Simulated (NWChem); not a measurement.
**One shape, several levels: C3H3BN2 (SMILES CB(C#N)C#N)**

We compute a comparison of 3 runs (HF/STO-3G, HF/3-21G, B3LYP/6-31G*) of C3H3BN2. 

The results are computed with NWChem 7.3.0.

## Step 1: The structure to begin with

C3H3BN2: 9 atoms, total charge 0, spin state singlet. As SMILES, `CB(C#N)C#N`. The shape is that of a PBE0-D4/def2-TZVP optimisation.

Bond lengths: C1–B2 1.544 Å, B2–C3 1.532 Å, C3–N4 1.152 Å, B2–C5 1.532 Å, C5–N6 1.152 Å, C1–H7 1.102 Å, C1–H8 1.090 Å, C1–H9 1.090 Å. Some angles: C1–B2–C3 121.5°, C1–B2–C5 121.5°, C3–B2–C5 116.9°, B2–C3–N4 178.2°, B2–C5–N6 178.3°, B2–C1–H7 105.6°, B2–C1–H8 113.4°, B2–C1–H9 113.5°, H7–C1–H8 106.3°, H7–C1–H9 106.4°.

## Step 2: Energy and gradient at HF/STO-3G (run 1)

job.nw reads:

```
start job
memory stack 880 mb heap 220 mb global 1100 mb
geometry units angstroms noautosym nocenter noautoz
   C       -0.394000      -0.580900       0.985200
   B        0.161500       0.158400      -0.251000
   C        0.828000      -0.599000      -1.404100
   N        1.327400      -1.198500      -2.252300
   C        0.022200       1.676300      -0.406500
   N       -0.094800       2.819700      -0.490600
   H       -1.433900      -0.843700       0.730200
   H        0.116700      -1.521300       1.194100
   H       -0.444700       0.042800       1.878000
end
basis spherical bse
   C library STO-3G
   B library STO-3G
   N library STO-3G
   H library STO-3G
end
scf
   thresh 1e-08
   maxiter 80
   noprint "final vectors analysis"
end
task scf gradient
```

Run with:

```console
nwchem job.nw > job.out
```

The log of the run:

```text
[...]
  functions       =    33
[...]
  wavefunction    = RHF
[...]
         Total SCF energy =   -245.807068722523
      One-electron energy =   -648.895986001719
      Two-electron energy =    243.796000363566
 Nuclear repulsion energy =    159.292916915630
        Time for solution =      3.3s
[...]
                         RHF ENERGY GRADIENTS
    atom               coordinates                        gradient
                 x          y          z           x          y          z
   1 C      -0.744552  -1.097742   1.861758    0.019084   0.012564  -0.012776
   2 B       0.305191   0.299333  -0.474321   -0.007880  -0.007728   0.011140
   3 C       1.564693  -1.131946  -2.653364    0.008065  -0.007044  -0.014311
   4 N       2.508422  -2.264837  -4.256230   -0.009491   0.010431   0.016460
   5 C       0.041952   3.167748  -0.768174   -0.000676   0.017711  -0.003559
   6 N      -0.179146   5.328460  -0.927100    0.001832  -0.021629   0.002487
   7 H      -2.709678  -1.594362   1.379878   -0.008460  -0.001821  -0.003020
   8 H       0.220531  -2.874840   2.256522    0.000765  -0.006945  -0.000703
   9 H      -0.840361   0.080880   3.548905   -0.003238   0.004459   0.004282
[...]
```

Run time: 4.5 s. Hardware: 1 thread of Intel Xeon Platinum 8259CL at 2.50GHz (Skylake/Cascade Lake), shared host; peak memory 0.098 GiB.

## Step 3: Energy and gradient at HF/3-21G (run 2)

c3h3bn2.nw reads:

```
start c3h3bn2
title "C3H3BN2"
memory stack 880 mb heap 220 mb global 1100 mb
geometry units bohr noautosym nocenter noautoz
  C   -0.74455209  -1.09774191   1.86175818
  B    0.30519077   0.29933262  -0.47432126
  C    1.56469323  -1.13194595  -2.65336445
  N    2.50842246  -2.26483676  -4.25623015
  C    0.04195192   3.16774790  -0.76817367
  N   -0.17914604   5.32846075  -0.92709964
  H   -2.70967829  -1.59436193   1.37987802
  H    0.22053104  -2.87484035   2.25652197
  H   -0.84036121   0.08088028   3.54890566
end
basis spherical bse
  * library 3-21G
end
scf
  thresh 1e-08
  maxiter 80
  noprint "final vectors analysis"
end
task scf gradient
```

Run with:

```console
nwchem c3h3bn2.nw > c3h3bn2.out
```

The log of the run:

```text
[...]
  functions       =    60
[...]
  wavefunction    = RHF
[...]
         Total SCF energy =   -247.563165972777
      One-electron energy =   -648.861770527238
      Two-electron energy =    242.005699087817
 Nuclear repulsion energy =    159.292905466645
        Time for solution =      3.7s
[...]
                         RHF ENERGY GRADIENTS
    atom               coordinates                        gradient
                 x          y          z           x          y          z
   1 C      -0.744552  -1.097742   1.861758    0.007703   0.005741  -0.006672
   2 B       0.305191   0.299333  -0.474321   -0.005397  -0.004849   0.006560
   3 C       1.564693  -1.131946  -2.653364   -0.012411   0.017126   0.020530
   4 N       2.508422  -2.264837  -4.256230    0.011200  -0.014124  -0.018764
   5 C       0.041952   3.167748  -0.768174    0.003910  -0.029034   0.000213
   6 N      -0.179146   5.328461  -0.927100   -0.002884   0.025687  -0.001246
   7 H      -2.709678  -1.594362   1.379878   -0.002579   0.000321  -0.003000
   8 H       0.220531  -2.874840   2.256522    0.001703  -0.004627  -0.000654
   9 H      -0.840361   0.080880   3.548906   -0.001246   0.003759   0.003033
[...]
```

It took 5.1 s on 1 thread of Intel Xeon Platinum 8259CL at 2.50GHz (Skylake/Cascade Lake), shared host; peak memory 0.098 GiB.

## Step 4: Energy and gradient at B3LYP/6-31G(d) (Cartesian functions) (run 3)

c3h3bn2.nw reads:

```
start c3h3bn2
title "C3H3BN2"
memory total 2200 mb
charge 0
geometry units angstroms noautosym nocenter noautoz
 C       -0.394000      -0.580900       0.985200
 B        0.161500       0.158400      -0.251000
 C        0.828000      -0.599000      -1.404100
 N        1.327400      -1.198500      -2.252300
 C        0.022200       1.676300      -0.406500
 N       -0.094800       2.819700      -0.490600
 H       -1.433900      -0.843700       0.730200
 H        0.116700      -1.521300       1.194100
 H       -0.444700       0.042800       1.878000
end
basis
 * library 6-31G*
end
dft
 xc b3lyp
 grid fine
 convergence energy 1e-08
 iterations 100
 mulliken
end
task dft gradient
```

Run with:

```console
nwchem c3h3bn2.nw > c3h3bn2.out
```

The log of the run:

```text
[...]
          Wavefunction type:  closed shell.
          No. of atoms     :     9
          No. of electrons :    40
[...]
          Charge           :     0
          Spin multiplicity:     1
[...]
          AO basis - number of functions:    96
[...]
              XC Information
              --------------
                         B3LYP Method XC Potential
                     Hartree-Fock (Exact) Exchange  0.200
                        Slater Exchange Functional  0.800 local
                    Becke 1988 Exchange Functional  0.720 non-local
              Lee-Yang-Parr Correlation Functional  0.810
                  VWN I RPA Correlation Functional  0.190 local
[...]
 d= 0,ls=0.0,diis     1   -250.3079405533 -4.10D+02  1.92D-02  1.28D+00     2.7
[...]
 d= 0,ls=0.0,diis    11   -250.4669802349 -5.61D-10  3.09D-07  2.84D-09    24.4
         Total DFT energy =     -250.466980234860
      One electron energy =     -651.819443343876
           Coulomb energy =      277.205894951569
    Exchange-Corr. energy =      -35.146348758182
 Nuclear repulsion energy =      159.292916915630
[...]
      Total Density - Mulliken Population Analysis
     ---------------------------------------------
    Atom       Charge   Shell Charges
 -----------   ------   -------------------------------------------------------
    1 C    6     6.60   1.99  0.67  2.16  0.66  1.09  0.02
    2 B    5     4.71   1.99  0.59  1.46  0.28  0.33  0.06
    3 C    6     5.80   1.99  0.74  2.00  0.48  0.60 -0.01
    4 N    7     7.34   1.99  0.86  2.25  1.08  1.18 -0.02
    5 C    6     5.80   1.99  0.74  2.00  0.48  0.60 -0.01
    6 N    7     7.34   1.99  0.86  2.25  1.08  1.18 -0.02
    7 H    1     0.80   0.51  0.29
    8 H    1     0.81   0.52  0.29
    9 H    1     0.81   0.52  0.29
[...]
  wavefunction    = closed shell
                         DFT ENERGY GRADIENTS
    atom               coordinates                        gradient
                 x          y          z           x          y          z
   1 C      -0.744552  -1.097742   1.861758    0.002387   0.001737  -0.001958
   2 B       0.305191   0.299333  -0.474321   -0.002249  -0.002204   0.003150
   3 C       1.564693  -1.131946  -2.653364    0.011172  -0.012934  -0.018955
   4 N       2.508422  -2.264837  -4.256230   -0.012482   0.014802   0.021294
   5 C       0.041952   3.167748  -0.768174   -0.002397   0.025482  -0.002197
   6 N      -0.179146   5.328460  -0.927100    0.002880  -0.028679   0.002296
   7 H      -2.709678  -1.594362   1.379878    0.001883   0.000732  -0.000220
   8 H       0.220531  -2.874840   2.256522   -0.001091   0.001845  -0.001132
   9 H      -0.840361   0.080880   3.548905   -0.000104  -0.000780  -0.002278
[...]
```

It took 30 s on 1 thread of Intel Xeon Platinum 8259CL at 2.50GHz (Skylake/Cascade Lake), shared host; peak memory 0.12 GiB.

## Step 5: Overview of the runs

```
run                               level  Cartesian functions  iteration cap  energy (Eh)  dipole moment (D)  largest force (eV/Å)  wall time
  1                           HF/STO-3G                   no             80  -245.807069               2.89                 1.346      4.5 s
  2                            HF/3-21G                   no             80  -247.563166               3.47                 1.516      5.1 s
  3  B3LYP/6-31G* (Cartesian functions)                  yes            100  -250.466980               3.50                 1.487       30 s
```

## Step 6: Outcome

| quantity | value |
| --- | --- |
| run 3: total energy | -250.46698 Eh |
| run 3: dipole moment | 3.50 D |
| run 3: HOMO energy | -9.67 eV |
| run 3: LUMO energy | -3.67 eV |
| run 3: HOMO–LUMO gap | 6.00 eV |
| run 3: largest force on an atom | 1.487 eV/Å |

The dipole moment (its size) runs from 2.89 D (HF/STO-3G) to 3.50 D (B3LYP/6-31G*). The two ends differ in method and basis. In run 1 the basis is minimal, so the values are rough. All runs together took 40 s, the longest 30 s.
